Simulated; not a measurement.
**AlV3 (Fm-3m): magnetic orders compared**


Program: an electronic-structure code. Level of theory: DFT PBE, scalar-relativistic, plane waves, PAW. These are calculated values, not measurements.

### Step 1. The system as given

The structure is cubic, space group Fm-3m (No. 225). Conventional cell: a = 6.090 Å, b = 6.090 Å, c = 6.090 Å, α = 90.00°, β = 90.00°, γ = 90.00°. V (site symmetry -43m) is surrounded by 4 V at 2.64 Å and 4 Al at 2.64 Å. V (site symmetry m-3m) is surrounded by 8 V at 2.64 Å. Al (site symmetry m-3m) is surrounded by 8 V at 2.64 Å.

Structure file:

```
CELL_PARAMETERS angstrom
0.00000 3.04511 3.04511
3.04511 0.00000 3.04511
3.04511 3.04511 0.00000
ATOMIC_POSITIONS crystal
V 0.75000 0.75000 0.75000
V 0.25000 0.25000 0.25000
V 0.00000 0.00000 0.00000
Al 0.50000 0.50000 0.50000
```

This cell comes from an earlier session at PBE: 14.118 Å³/atom at 0.00 GPa, on a 12×12×12 mesh. The large moments point both ways and cancel.

### Step 2. Ferrimagnetic, in the cell as typed

Contents of input.yaml:

```yaml
crystal:
  lattice:
    - [0.0, 3.0451091448, 3.0451091448]
    - [3.0451091448, 0.0, 3.0451091448]
    - [3.0451091448, 3.0451091448, 0.0]
  atoms:
    - { symbol: V, position: [0.75, 0.75, 0.75], spin: 1.0 }
    - { symbol: V, position: [0.25, 0.25, 0.25], spin: 1.0 }
    - { symbol: V, position: [0.0, 0.0, 0.0], spin: -1.0 }
    - { symbol: Al, position: [0.5, 0.5, 0.5] }
basis:
  ecutwfc: 420
  ecutrho_ratio: 4
kpoints:
  mp_grid: { grid: [12, 12, 12] }
hamiltonian:
  xc: pbe
scf:
  occupations: { method: gaussian, width: 0.05 }
  lower_state_search: "off"
output:
  forces: true
  stress: true
  eigenvalues: true
  populations: true
magnetization:
  spin_polarized: true
```

Command:

```bash
$ dft run input.yaml --threads 4 --pin off --max-ram 10240MiB --backend cpu --events-out ev --progress --plain --runs-dir out
```

The log of the run, shortened:

```text
Warning: RAYON_NUM_THREADS=4 ignored (pool sized by the plan → 4); use --threads N
[...]
Pseudopotentials: kind: paw
Pseudopotential: V, paw, valence charge 13, recommended cutoff 420 eV (normal), V.paw
Pseudopotential: Al, paw, valence charge 3, recommended cutoff 420 eV (normal), Al.paw
Functional definition: PBE
[...]
Crystal: 4 atoms, lattice volume = 56.473 Å³
Basis set: ecut = 420 eV, 1067 PW (Γ), exchange–correlation on 60×60×60 points (8 copies of the dense FFT grid, shifted against one another)
Bands: 27, of which v1, the nominal top of the filled ones, is band 21 counted from 1 (20 counted from 0)
Symmetry: 48 space group operations
Space group: Fm-3m (ITA 225), of the structure as read, at distance tolerance 3.8e-5 Å
Magnetic group: BNS 225.116 (UNI 1618), of the structure as read, at distance tolerance 3.8e-5 Å
k-points: 72 of 1728
[...]
Starting moments: Σ|m| = 3 μB on 3 of 4 sites
[...]
SCF iter   1: F=—  HF=-9275.705847 eV  |F-HF|=—  |Δ(HF+E_count)|=         —  Δρ=7.27e-2 (↑7.27e-2 ↓3.06e-2)  dr2=4.01e0  dr2_m=7.35e-1  M=0.380 μB ∫|m|=1.581 μB  β_m=0.30  ethr=3.10e-3  ⟨swp⟩=4.9  Hψ=13737  notcnv=0
[...]
spin=Collinear: Kerker preconditioning applied to the charge; magnetization (m = ρ↑ − ρ↓) channel mixes plain (no charge-response kernel on spin).
[...]
spin-set hold released at iteration 13 (site moments contracting): the magnetisation degrees of freedom join the quasi-Newton model from the next iteration; the mixer history was flushed
[...]
SCF iter  23: F=-9275.118908 eV  HF=-9275.118908 eV  |F-HF|=3.27e-11  |Δ(HF+E_count)|=  5.75e-10  Δρ=1.49e-7 (↑1.49e-7 ↓1.12e-7)  dr2=3.86e-11  dr2_m=2.59e-12  M=0.000 μB ∫|m|=0.000 μB  ethr=1.00e-12  ⟨swp⟩=1.0  Hψ=9479  notcnv=0
WARN: the starting moments were not kept: the SCF closed with an absolute magnetisation of 5.7e-6 μB, where they sum to 3 μB in size (3 sites). That is at most 0.1 of that sum. Measured as dr2_m measures the in/out step, that magnetisation stands 6.9e-12 eV from none, at or under the [...]
SCF converged after 23 iterations
Magnetization: 0.0000 μB (21.0000 up, 21.0000 down)
Absolute magnetization: 0.0000 μB (∫|ρ↑−ρ↓|, with the PAW one-centre terms)
Spin contamination: 0.0000 ħ² per cell (⟨S²⟩ above its minimum at these occupations)
Per-site moments (μB) at R_I (Å): [(1.7161556932655112e-6, 1.0878210241359063), (1.7161556932740362e-6, 1.0878210241359065), (-7.345115503201464e-7, 1.0878210241359063), (-2.9798577916807794e-7, 1.0878210241359065)]
Free energy (F): -9275.118908 eV
[...]
E sigma→0 (E₀):  -9275.117029 eV
Entropy (-TS):   -0.003757 eV (-0.939 meV/atom)
Fermi energy:    14.069948 eV
[...]
--- Forces (eV/Å), atoms counted from 1 ---
  atom   1  V      0.00000000    -0.00000000     0.00000000
  atom   2  V      0.00000000    -0.00000000     0.00000000
  atom   3  V     -0.00000000     0.00000000    -0.00000000
  atom   4  Al     0.00000000    -0.00000000     0.00000000
[...]
--- Stress (GPa, compression-positive) ---
       -2.736530       0.000000      -0.000000
        0.000000      -2.736530      -0.000000
        0.000000       0.000000      -2.736530
  P = ⅓ Tr σ = -2.7365 GPa (-27.365 kbar)
--- Band table (eV; the first three rows and the last of 144) ---
[...]
--- Löwdin populations: 4 sites ---
  site symbol       q [e]    m [muB]
     0      V     12.5226     0.0000
     1      V     12.5226     0.0000
     2      V     12.7165    -0.0000
     3     Al      3.8382    -0.0000
  spilling = 0.009526 (of n_electrons = 42.000000)
```

It took 8 s on 4 threads of Arm Neoverse V1, shared host; peak memory 0.48 GiB.

This gives: volume 14.118 Å³/atom, pressure -2.74 GPa, metallic, no moment left.

In this order, neighbours among magnetic atoms: 0 of 5.33333 parallel, 4 of 4 parallel (shell by shell, nearest first).

### Step 3. Ferromagnetic, larger cell

Contents of input.yaml:

```yaml
crystal:
  lattice:
    - [-3.0451091448, -3.0451091448, 6.0902182896]
    - [-6.0902182896, -3.0451091448, 3.0451091448]
    - [-3.0451091448, -6.0902182896, 3.0451091448]
  atoms:
    - { symbol: V, position: [1.875, -1.125, -1.125], spin: 1.0 }
    - { symbol: V, position: [0.625, -0.375, -0.375], spin: 1.0 }
    - { symbol: V, position: [0.0, 0.0, 0.0], spin: 1.0 }
    - { symbol: Al, position: [1.25, -0.75, -0.75] }
    - { symbol: V, position: [2.375, -0.625, -0.625], spin: 1.0 }
    - { symbol: V, position: [1.125, 0.125, 0.125], spin: 1.0 }
    - { symbol: V, position: [0.5, 0.5, 0.5], spin: 1.0 }
    - { symbol: Al, position: [1.75, -0.25, -0.25] }
basis:
  ecutwfc: 420
  ecutrho_ratio: 4
kpoints:
  mp_grid: { grid: [8, 8, 8] }
hamiltonian:
  xc: pbe
scf:
  occupations: { method: gaussian, width: 0.05 }
  lower_state_search: "off"
output:
  forces: true
  stress: true
  eigenvalues: true
  populations: true
magnetization:
  spin_polarized: true
```

Command:

```bash
$ dft run input.yaml --threads 4 --pin off --max-ram 10240MiB --backend cpu --events-out ev --progress --plain --runs-dir out
```

The log of the run, shortened:

```text
Warning: RAYON_NUM_THREADS=4 ignored (pool sized by the plan → 4); use --threads N
[...]
Pseudopotentials: kind: paw
Pseudopotential: V, paw, valence charge 13, recommended cutoff 420 eV (normal), V.paw
Pseudopotential: Al, paw, valence charge 3, recommended cutoff 420 eV (normal), Al.paw
Functional definition: PBE
[...]
Crystal: 8 atoms, lattice volume = 112.945 Å³
Basis set: ecut = 420 eV, 2171 PW (Γ), FFT grids on a1−a3, a2−a3, a3, exchange–correlation on 60×60×100 points (8 copies of the dense FFT grid, shifted against one another)
Bands: 54, of which v1, the nominal top of the filled ones, is band 42 counted from 1 (41 counted from 0)
Symmetry: 24 space group operations
Space group: Fm-3m (ITA 225), of the structure as read, at distance tolerance 4.8e-5 Å
Magnetic group: BNS 225.116 (UNI 1618), of the structure as read, at distance tolerance 4.8e-5 Å
k-points: 65 of 512
[...]
Starting moments: Σ|m| = 6 μB on 6 of 8 sites
[...]
WARN: the starting moments were not kept: the SCF closed with an absolute magnetisation of 2.2e-5 μB, where they sum to 6 μB in size (6 sites). That is at most 0.1 of that sum. Measured as dr2_m measures the in/out step, that magnetisation stands 3.6e-11 eV from none, at or under the [...]
Fermi energy:    14.077236 eV
[...]
--- Forces (eV/Å), atoms counted from 1 ---
  atom   1  V      0.00438108     0.00438108    -0.00438108
  atom   2  V     -0.00438108    -0.00438108     0.00438108
  atom   3  V     -0.00000000     0.00000000     0.00000000
  atom   4  Al     0.00000000     0.00000000     0.00000000
  atom   5  V      0.00438108     0.00438108    -0.00438108
  atom   6  V     -0.00438108    -0.00438108     0.00438108
  atom   7  V     -0.00000000    -0.00000000     0.00000000
  atom   8  Al     0.00000000     0.00000000     0.00000000
[...]
--- Stress (GPa, compression-positive) ---
       -2.737840       0.005380      -0.005380
        0.005380      -2.737840      -0.005380
       -0.005380      -0.005380      -2.737840
  P = ⅓ Tr σ = -2.7378 GPa (-27.378 kbar)
--- Band table (eV; the first three rows and the last of 130) ---
[...]
--- Löwdin populations: 8 sites ---
  site symbol       q [e]    m [muB]
     0      V     12.5223     0.0000
     1      V     12.5223     0.0000
     2      V     12.7169    -0.0000
     3     Al      3.8383    -0.0000
     4      V     12.5223     0.0000
     5      V     12.5223     0.0000
     6      V     12.7169    -0.0000
     7     Al      3.8383    -0.0000
  spilling = 0.009529 (of n_electrons = 84.000000)
```

It took 29 s on 4 threads of Arm Neoverse V1, shared host; peak memory 0.84 GiB.

Result: volume 14.118 Å³/atom, pressure -2.74 GPa, a metal on this mesh, no moment left.

### Step 4. Antiferromagnetic, propagation vector (1/2, 1/2, -1/2)

input.yaml: that of step 3 with these lines changed.

```diff
@@ -7,8 +7,8 @@
     - { symbol: V, position: [1.875, -1.125, -1.125], spin: 1.0 }
-    - { symbol: V, position: [0.625, -0.375, -0.375], spin: 1.0 }
+    - { symbol: V, position: [0.625, -0.375, -0.375], spin: -1.0 }
     - { symbol: V, position: [0.0, 0.0, 0.0], spin: 1.0 }
     - { symbol: Al, position: [1.25, -0.75, -0.75] }
-    - { symbol: V, position: [2.375, -0.625, -0.625], spin: 1.0 }
+    - { symbol: V, position: [2.375, -0.625, -0.625], spin: -1.0 }
     - { symbol: V, position: [1.125, 0.125, 0.125], spin: 1.0 }
-    - { symbol: V, position: [0.5, 0.5, 0.5], spin: 1.0 }
+    - { symbol: V, position: [0.5, 0.5, 0.5], spin: -1.0 }
     - { symbol: Al, position: [1.75, -0.25, -0.25] }
```

Command:

```bash
$ dft run input.yaml --threads 4 --pin off --max-ram 10240MiB --backend cpu --events-out ev --progress --plain --runs-dir out
```

The log of the run, shortened:

```text
Warning: RAYON_NUM_THREADS=4 ignored (pool sized by the plan → 4); use --threads N
[...]
Pseudopotentials: kind: paw
Pseudopotential: V, paw, valence charge 13, recommended cutoff 420 eV (normal), V.paw
Pseudopotential: Al, paw, valence charge 3, recommended cutoff 420 eV (normal), Al.paw
Functional definition: PBE
[...]
Crystal: 8 atoms, lattice volume = 112.945 Å³
Basis set: ecut = 420 eV, 2171 PW (Γ), FFT grids on a1−a3, a2−a3, a3, exchange–correlation on 60×60×100 points (8 copies of the dense FFT grid, shifted against one another)
Bands: 54, of which v1, the nominal top of the filled ones, is band 42 counted from 1 (41 counted from 0)
Symmetry: 12 space group operations
Space group: R-3m (ITA 166), of the structure as read, at distance tolerance 4.8e-5 Å
Magnetic group: BNS 166.102 (UNI 1332), of the structure as read, at distance tolerance 4.8e-5 Å
k-points: 65 of 512
[...]
Starting moments: Σ|m| = 6 μB on 6 of 8 sites
[...]
WARN: the starting moments were not kept: the SCF closed with an absolute magnetisation of 3.1e-5 μB, where they sum to 6 μB in size (6 sites). That is at most 0.1 of that sum. Measured as dr2_m measures the in/out step, that magnetisation stands 1.1e-10 eV from none, at or under the [...]
Fermi energy:    14.077237 eV
[...]
--- Forces (eV/Å), atoms counted from 1 ---
  atom   1  V      0.00438111     0.00438111    -0.00438111
  atom   2  V     -0.00438111    -0.00438111     0.00438111
  atom   3  V     -0.00000000     0.00000000    -0.00000000
  atom   4  Al    -0.00000000    -0.00000000     0.00000000
  atom   5  V      0.00438111     0.00438111    -0.00438111
  atom   6  V     -0.00438111    -0.00438111     0.00438111
  atom   7  V     -0.00000000    -0.00000000     0.00000000
  atom   8  Al     0.00000000     0.00000000    -0.00000000
[...]
--- Stress (GPa, compression-positive) ---
       -2.737846       0.005380      -0.005380
        0.005380      -2.737846      -0.005380
       -0.005380      -0.005380      -2.737846
  P = ⅓ Tr σ = -2.7378 GPa (-27.378 kbar)
--- Band table (eV; the first three rows and the last of 130) ---
[...]
--- Löwdin populations: 8 sites ---
  site symbol       q [e]    m [muB]
     0      V     12.5223     0.0000
     1      V     12.5223    -0.0000
     2      V     12.7168     0.0000
     3     Al      3.8383     0.0000
     4      V     12.5223    -0.0000
     5      V     12.5223     0.0000
     6      V     12.7168    -0.0000
     7     Al      3.8383     0.0000
  spilling = 0.009529 (of n_electrons = 84.000000)
```

Wall time 20 s (4 threads of Arm Neoverse V1, shared host); peak memory 0.8 GiB.

Read off: volume 14.118 Å³/atom, pressure -2.74 GPa, a metal on this mesh, no moment left.

In this order, neighbours among magnetic atoms: 1.33333 of 5.33333 parallel, 2 of 4 parallel (shell by shell, nearest first).

### Step 5. Antiferromagnetic, propagation vector (1/2, 1/2, -1/2)

input.yaml: that of step 4 with these lines changed.

```diff
@@ -8,3 +8,3 @@
     - { symbol: V, position: [0.625, -0.375, -0.375], spin: -1.0 }
-    - { symbol: V, position: [0.0, 0.0, 0.0], spin: 1.0 }
+    - { symbol: V, position: [0.0, 0.0, 0.0], spin: -1.0 }
     - { symbol: Al, position: [1.25, -0.75, -0.75] }
@@ -12,3 +12,3 @@
     - { symbol: V, position: [1.125, 0.125, 0.125], spin: 1.0 }
-    - { symbol: V, position: [0.5, 0.5, 0.5], spin: -1.0 }
+    - { symbol: V, position: [0.5, 0.5, 0.5], spin: 1.0 }
     - { symbol: Al, position: [1.75, -0.25, -0.25] }
```

Command:

```bash
$ dft run input.yaml --threads 4 --pin off --max-ram 10240MiB --backend cpu --events-out ev --progress --plain --runs-dir out
```

The log of the run, shortened:

```text
Warning: RAYON_NUM_THREADS=4 ignored (pool sized by the plan → 4); use --threads N
[...]
Pseudopotentials: kind: paw
Pseudopotential: V, paw, valence charge 13, recommended cutoff 420 eV (normal), V.paw
Pseudopotential: Al, paw, valence charge 3, recommended cutoff 420 eV (normal), Al.paw
Functional definition: PBE
[...]
Crystal: 8 atoms, lattice volume = 112.945 Å³
Basis set: ecut = 420 eV, 2171 PW (Γ), FFT grids on a1−a3, a2−a3, a3, exchange–correlation on 60×60×100 points (8 copies of the dense FFT grid, shifted against one another)
Bands: 54, of which v1, the nominal top of the filled ones, is band 42 counted from 1 (41 counted from 0)
Symmetry: 12 space group operations
Space group: R-3m (ITA 166), of the structure as read, at distance tolerance 4.8e-5 Å
Magnetic group: BNS 166.102 (UNI 1332), of the structure as read, at distance tolerance 4.8e-5 Å
k-points: 65 of 512
[...]
Starting moments: Σ|m| = 6 μB on 6 of 8 sites
[...]
WARN: the starting moments were not kept: the SCF closed with an absolute magnetisation of 4.5e-5 μB, where they sum to 6 μB in size (6 sites). That is at most 0.1 of that sum. Measured as dr2_m measures the in/out step, that magnetisation stands 2.4e-10 eV from none, at or under the [...]
Fermi energy:    14.077245 eV
[...]
--- Forces (eV/Å), atoms counted from 1 ---
  atom   1  V      0.00438271     0.00438271    -0.00438271
  atom   2  V     -0.00438271    -0.00438271     0.00438271
  atom   3  V     -0.00000000     0.00000000    -0.00000000
  atom   4  Al    -0.00000000    -0.00000000     0.00000000
  atom   5  V      0.00438271     0.00438271    -0.00438271
  atom   6  V     -0.00438271    -0.00438271     0.00438271
  atom   7  V     -0.00000000    -0.00000000     0.00000000
  atom   8  Al     0.00000000     0.00000000    -0.00000000
[...]
--- Stress (GPa, compression-positive) ---
       -2.737864       0.005376      -0.005376
        0.005376      -2.737864      -0.005376
       -0.005376      -0.005376      -2.737864
  P = ⅓ Tr σ = -2.7379 GPa (-27.379 kbar)
--- Band table (eV; the first three rows and the last of 130) ---
[...]
--- Löwdin populations: 8 sites ---
  site symbol       q [e]    m [muB]
     0      V     12.5223     0.0000
     1      V     12.5223    -0.0000
     2      V     12.7169     0.0000
     3     Al      3.8383     0.0000
     4      V     12.5223    -0.0000
     5      V     12.5223     0.0000
     6      V     12.7169    -0.0000
     7     Al      3.8383     0.0000
  spilling = 0.009529 (of n_electrons = 84.000000)
```

Run time: 18 s. Hardware: 4 threads of Arm Neoverse V1, shared host; peak memory 0.8 GiB.

This gives: volume 14.118 Å³/atom, pressure -2.74 GPa, no gap, no moment left.

In this order, neighbours among magnetic atoms: 4 of 5.33333 parallel, 2 of 4 parallel (shell by shell, nearest first).

### Step 6. Ferromagnetic, larger cell

Contents of input.yaml:

```yaml
crystal:
  lattice:
    - [0.0, 3.0451091448, -3.0451091448]
    - [0.0, 3.0451091448, 3.0451091448]
    - [6.0902182896, 0.0, 0.0]
  atoms:
    - { symbol: V, position: [0.0, 1.5, 0.75], spin: 1.0 }
    - { symbol: V, position: [0.0, 0.5, 0.25], spin: 1.0 }
    - { symbol: V, position: [0.0, 0.0, 0.0], spin: 1.0 }
    - { symbol: Al, position: [0.0, 1.0, 0.5] }
    - { symbol: V, position: [0.5, 2.0, 1.25], spin: 1.0 }
    - { symbol: V, position: [0.5, 1.0, 0.75], spin: 1.0 }
    - { symbol: V, position: [0.5, 0.5, 0.5], spin: 1.0 }
    - { symbol: Al, position: [0.5, 1.5, 1.0] }
basis:
  ecutwfc: 420
  ecutrho_ratio: 4
kpoints:
  mp_grid: { grid: [8, 8, 6] }
hamiltonian:
  xc: pbe
scf:
  occupations: { method: gaussian, width: 0.05 }
  lower_state_search: "off"
output:
  forces: true
  stress: true
  eigenvalues: true
  populations: true
magnetization:
  spin_polarized: true
```

Command:

```bash
$ dft run input.yaml --threads 4 --pin off --max-ram 10240MiB --backend cpu --events-out ev --progress --plain --runs-dir out
```

The log of the run, shortened:

```text
Warning: RAYON_NUM_THREADS=4 ignored (pool sized by the plan → 4); use --threads N
[...]
Pseudopotentials: kind: paw
Pseudopotential: V, paw, valence charge 13, recommended cutoff 420 eV (normal), V.paw
Pseudopotential: Al, paw, valence charge 3, recommended cutoff 420 eV (normal), Al.paw
Functional definition: PBE
[...]
Crystal: 8 atoms, lattice volume = 112.945 Å³
Basis set: ecut = 420 eV, 2173 PW (Γ), exchange–correlation on 60×60×90 points (8 copies of the dense FFT grid, shifted against one another)
Bands: 54, of which v1, the nominal top of the filled ones, is band 42 counted from 1 (41 counted from 0)
Symmetry: 32 space group operations
Space group: Fm-3m (ITA 225), of the structure as read, at distance tolerance 4.8e-5 Å
Magnetic group: BNS 225.116 (UNI 1618), of the structure as read, at distance tolerance 4.8e-5 Å
k-points: 60 of 384
[...]
Starting moments: Σ|m| = 6 μB on 6 of 8 sites
[...]
WARN: the starting moments were not kept: the SCF closed with an absolute magnetisation of 5.4e-6 μB, where they sum to 6 μB in size (6 sites). That is at most 0.1 of that sum. Measured as dr2_m measures the in/out step, that magnetisation stands 1.8e-12 eV from none, at or under the [...]
Fermi energy:    14.077794 eV
[...]
--- Forces (eV/Å), atoms counted from 1 ---
  atom   1  V      0.00000000     0.00000000    -0.00000000
  atom   2  V      0.00000000    -0.00000000     0.00000000
  atom   3  V      0.00000000    -0.00000000     0.00000000
  atom   4  Al     0.00000000     0.00000000    -0.00000000
  atom   5  V      0.00000000     0.00000000    -0.00000000
  atom   6  V      0.00000000    -0.00000000     0.00000000
  atom   7  V      0.00000000     0.00000000     0.00000000
  atom   8  Al     0.00000000    -0.00000000    -0.00000000
[...]
--- Stress (GPa, compression-positive) ---
       -2.821573       0.000000       0.000000
        0.000000      -2.693332       0.000000
        0.000000       0.000000      -2.693332
  P = ⅓ Tr σ = -2.7361 GPa (-27.361 kbar)
--- Band table (eV; the first three rows and the last of 120) ---
[...]
--- Löwdin populations: 8 sites ---
  site symbol       q [e]    m [muB]
     0      V     12.5223    -0.0000
     1      V     12.5223    -0.0000
     2      V     12.7168     0.0000
     3     Al      3.8384    -0.0000
     4      V     12.5223    -0.0000
     5      V     12.5223    -0.0000
     6      V     12.7168     0.0000
     7     Al      3.8384    -0.0000
  spilling = 0.009530 (of n_electrons = 84.000000)
```

Run time: 27 s. Hardware: 4 threads of Arm Neoverse V1, shared host; peak memory 0.8 GiB.

In short: volume 14.118 Å³/atom, pressure -2.74 GPa, a metal on this mesh, no moment left.

(Part 1 of 2 ends here.)
